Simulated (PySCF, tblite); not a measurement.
**C₄H₇BrO: geometry, infrared bands and NMR shifts**

What infrared bands and NMR shifts should C₄H₇BrO (`CO/C=C\CBr`) show?

The runs use tblite 0.8.0 and PySCF 2.14.0, with density-fitted response routines of our own; the level of theory stands in each step. All values are computed, except where a source is named. Atoms count from 0, in the outputs and in this text.

## 1. Starting geometry

13 atoms, charge 0, multiplicity 1; geometry from: force field or distance geometry start.

Bonds of the start (Å): C0–O1 1.44, O1–C2 1.37, C2–C3 1.35, C3–C4 1.48, C4–Br5 1.95, C0–H6 1.09, C0–H7 1.10, C0–H8 1.10, C2–H9 1.08, C3–H10 1.09, C4–H11 1.10, C4–H12 1.09.

## 2. Optimising the geometry with GFN2-xTB

Job settings and geometry (Å):

```
{"job": {"kind": "relax", "xc": "GFN2-xTB", "basis": "xTB"}, "charge": 0, "multiplicity": 1}
C      2.225700    -0.195100    -0.544600
O      0.817800    -0.480000    -0.514200
C      0.259600    -0.123000     0.685300
C     -1.063200     0.108700     0.805400
C     -2.061400    -0.006300    -0.281300
Br    -2.957300     1.716300    -0.466000
H      2.592800    -0.455700    -1.539800
H      2.402500     0.881100    -0.378800
H      2.764200    -0.790100     0.200600
H      0.927900    -0.044100     1.524500
H     -1.447000     0.362300     1.795900
H     -1.628100    -0.234700    -1.262800
H     -2.837900    -0.738900    -0.041900
```

Launch:

```bash
OMP_NUM_THREADS=1 python probes_run.py task.json out
```

One launch serves the whole session: the jobs run in the order shown.

**Question.** This job is followed by: GFN2-xTB harmonic vibrations, gas phase; GIAO PBE0/pcSseg-1 NMR shielding, non-relativistic, gas phase. Predict these results of the whole session: strongest single infrared mode (GFN2-xTB); zero-point energy (GFN2-xTB); ¹³C shifts against TMS (PBE0/pcSseg-1); ¹H shifts against TMS (PBE0/pcSseg-1, means over atoms taken as alike); ¹⁷O shifts against H2O (PBE0/pcSseg-1); ⁷⁹Br shifts against HBr (PBE0/pcSseg-1).

The runs gave:

| quantity | value |
| --- | --- |
| strongest single infrared mode (GFN2-xTB) | 1695 cm⁻¹, 177 km/mol |
| zero-point energy (GFN2-xTB) | 63.1 kcal/mol |
| ¹³C shifts against TMS (PBE0/pcSseg-1) | 157.2, 111.7, 60.5, 39.1 ppm |
| ¹H shifts against TMS (PBE0/pcSseg-1, means over atoms taken as alike) | 6.20, 4.96, 4.33, 3.85 ppm |
| ¹⁷O shifts against H2O (PBE0/pcSseg-1) | 99.6 ppm |
| ⁷⁹Br shifts against HBr (PBE0/pcSseg-1) | 441 ppm |

Over 77 steps the energy fell by 0.092 eV; of the close pairs, C4–Br5 changed most, 1.950 to 1.984 Å. No mode is imaginary among the 33: a minimum at this level. The strongest single mode, at 1695 cm⁻¹, moves mainly C2 and C3. GFN2-xTB is a fitted tight-binding method: band positions and strengths are rough. Its intensities can rank the bands wrongly. C4 stands next to heavy halogen, whose spin-orbit shielding this run leaves out, so the computed shift lies too far downfield, most of all for carbon beside Br or I. C2 (alkene carbon bearing oxygen) lies farthest downfield among carbon, at 157.2 ppm; an sp2 carbon further deshielded by the attached heteroatom. H9 (hydrogen on an alkene carbon bearing oxygen) lies farthest downfield among hydrogen, at 6.20 ppm; olefinic region. At PBE0/pcSseg-1: The largest span, 1512 ppm, is at Br5, where the paramagnetic term is -941 ppm. Spin-orbit coupling is left out, which matters for shieldings and couplings at and beside the heavy atoms.

Wall-clock with 13 atoms in the input: PBE0/pcSseg-1 NMR shielding in PySCF, 32 s, on one thread of Arm Neoverse N1. Time covers all that its run computed. The hosts were shared with other jobs.
